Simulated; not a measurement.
This script makes vertical spin-state energies of CH₄BNS₂, SMILES B1NCSS1 with the program, Python API.

The script, `ch4bns2_spin.py`:
```python
"""Gap between spin states of CH4BNS2 at one geometry."""

import dft

molecule = (
    dft.Crystal.molecule()
    .atom("B", [0.3383, 1.0206, -0.7974])
    .atom("N", [0.8299, 0.2429, 0.3522])
    .atom("C", [-0.1823, -0.7942, 0.6464])
    .atom("S", [-1.7584, -0.1822, 0.2932])
    .atom("S", [-1.2182, 0.358, -1.6701])
    .atom("H", [0.33, 2.2572, -0.7075])
    .atom("H", [1.7418, -0.2117, 0.0323])
    .atom("H", [0.0856, -1.6972, 0.055])
    .atom("H", [-0.0782, -1.0396, 1.7788])
)

setup = molecule.calculation()
setup = setup.basis(gaussian="def2-SVP")
setup = setup.functional("b3lyp", dispersion="d4")
found = {}
for unpaired in [0, 2]:
    report = setup.spin("collinear", total=unpaired).run().report
    s = unpaired / 2
    found[unpaired] = report["free_energy_ev"]
    print(f"2S+1 = {unpaired + 1}: E = {found[unpaired]:.5f} eV, <S^2> = {abs(report['mean_field']['state']['spin_squared']):.3f} (pure state {s * (s + 1):.2f})")
lowest = min(found, key=found.get)
for unpaired, e in found.items():
    print(f"multiplicity {unpaired + 1}: {(e - found[lowest]):.3f} eV above the lowest")
```

Which spin state is lowest at this geometry, and how far above lie the others?

In order: multiplicity 1 (+0.00 eV) and multiplicity 3 (+2.42 eV), all at the one geometry.

The output:

```console
$ python ch4bns2_spin.py
2S+1 = 1: E = -24930.98830 eV, <S^2> = 0.000 (pure state 0.00)
2S+1 = 3: E = -24928.57206 eV, <S^2> = 2.006 (pure state 2.00)
multiplicity 1: 0.000 eV above the lowest
multiplicity 3: 2.416 eV above the lowest
```

Total energies depend on the basis set; only differences at equal settings carry meaning. The geometry is a force-field or estimated start, not a minimum of this method, and the basis set is short of its limit. All parts are taken at fixed geometry, without zero-point energy. b3lyp holds the VWN-RPA fit, as in Gaussian; the form of ORCA and Turbomole is b3lyp5. Finished in 15 s on 1 thread of Arm Neoverse V1 (shared host), peak memory 0.33 GiB.

(Lines on the test bed's own set-up are left out of the output.)
